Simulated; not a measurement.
# TaAgO3: energy over volume and cell shape

How does the energy of TaAgO₃ (Pm-3m, No. 221; 5 atoms in the cell) change over two coordinates at once? A grid of runs gives the map.

Computed with an electronic-structure code (DFT PBE, scalar-relativistic, plane waves, PAW, unless a step's input says otherwise).

1 further run of the same task is left out (set aside as unsound or not needed).

## (1) The starting structure

Symmetry: Pm-3m, No. 221, cubic system. The conventional cell has a = 3.993 Å, b = 3.993 Å, c = 3.993 Å, α = 90.00°, β = 90.00°, γ = 90.00°. Ta (site symmetry m-3m) has 6 O at 2.00 Å as nearest neighbours. Ag (site symmetry m-3m) is surrounded by 12 O at 2.82 Å. O (site symmetry 4/mmm) is surrounded by 2 Ta at 2.00 Å and 4 Ag at 2.82 Å.

As a file:

```
Ta Ag O
1.0
     3.99314    0.00000    0.00000
     0.00000    3.99314    0.00000
     0.00000    0.00000    3.99314
Ta Ag O
1 1 3
Direct
  0.00000 0.00000 0.00000
  0.50000 0.50000 0.50000
  0.00000 0.00000 0.50000
  0.00000 0.50000 0.00000
  0.50000 0.00000 0.00000
```

It goes back to an entry of the Materials Project, which need not be the stable form.

It is the result of an earlier relaxation at this level (volume 12.73 Å³/atom; gap on the mesh: 1.73 eV).

## (2) The grid

The energy is mapped over volume and the cell's shape.

The axes are (1) volume per atom: 5 values from 11.72 to 13.75 Å³; (2) length along [111] over the lengths across it, relative to the cubic cell: 5 values from 0.834 to 1.200.

Nothing else is relaxed (symmetry fixes all fractional coordinates). Energies count from the relaxed crystal. Points are written as (first, second).

## (3) Grid point (12.73 Å³, 1.200)

File input.yaml:

```yaml
crystal:
  lattice:
    - [4.0081445621, 0.250039272, 0.250039272]
    - [0.250039272, 4.0081445621, 0.250039272]
    - [0.250039272, 0.250039272, 4.0081445621]
  atoms:
    - { symbol: Ta, position: [0.0, 0.0, 0.0] }
    - { symbol: Ag, position: [0.5, 0.5, 0.5] }
    - { symbol: O, position: [0.0, 0.0, 0.5] }
    - { symbol: O, position: [0.0, 0.5, 0.0] }
    - { symbol: O, position: [0.5, 0.0, 0.0] }
basis:
  ecutwfc: 520.0
kpoints:
  mp_grid: { grid: [8, 8, 8] }
hamiltonian:
  xc: pbe
scf:
  occupations: { method: gaussian, width: 0.05 }
output:
  forces: true
  stress: true
  eigenvalues: true
```

Command:

```
dft run input.yaml --threads 1 --pin off --max-ram 2048MiB --backend cpu --events-out ev --progress --plain --runs-dir out
```

Further runs follow: the other points that were computed.

**Question.** What will these runs give? Wanted: lowest point; highest computed point; pressure; band gap on the k-mesh.

As calculated:

| quantity | value |
| --- | --- |
| lowest point | (12.73 Å³, 1.000), 0 meV/atom |
| highest computed point | (13.75 Å³, 1.200), 169 meV/atom above the lowest |
| pressure (GPa) | −14.1 at (13.75 Å³, 0.834) to 20.4 at (11.72 Å³, 1.000); 0.0 at the lowest point |
| band gap on the k-mesh (eV) | 0.42 at (11.72 Å³, 1.200) to 1.86 at (11.72 Å³, 1.000); 1.73 at the lowest point |
| time for all points | 3 min on 1 thread, shared host |

In words: The lowest computed point is at (12.73 Å³, 1.000), which is the relaxed crystal itself. No other kind of well shows on this grid. The highest computed point, (13.75 Å³, 1.200), lies 169 meV/atom above the lowest. Round the minimum the two coordinates are nearly uncoupled. These runs have no spin-orbit coupling; with Ta it would split and shift bands.

These are semilocal Kohn-Sham gaps, which aren't the measured quantity. Such gaps usually fall short of the measured ones.

Hardware used for the timed run behind this: one thread of Arm Neoverse V2. The machine was shared with other jobs. The program was a development build.
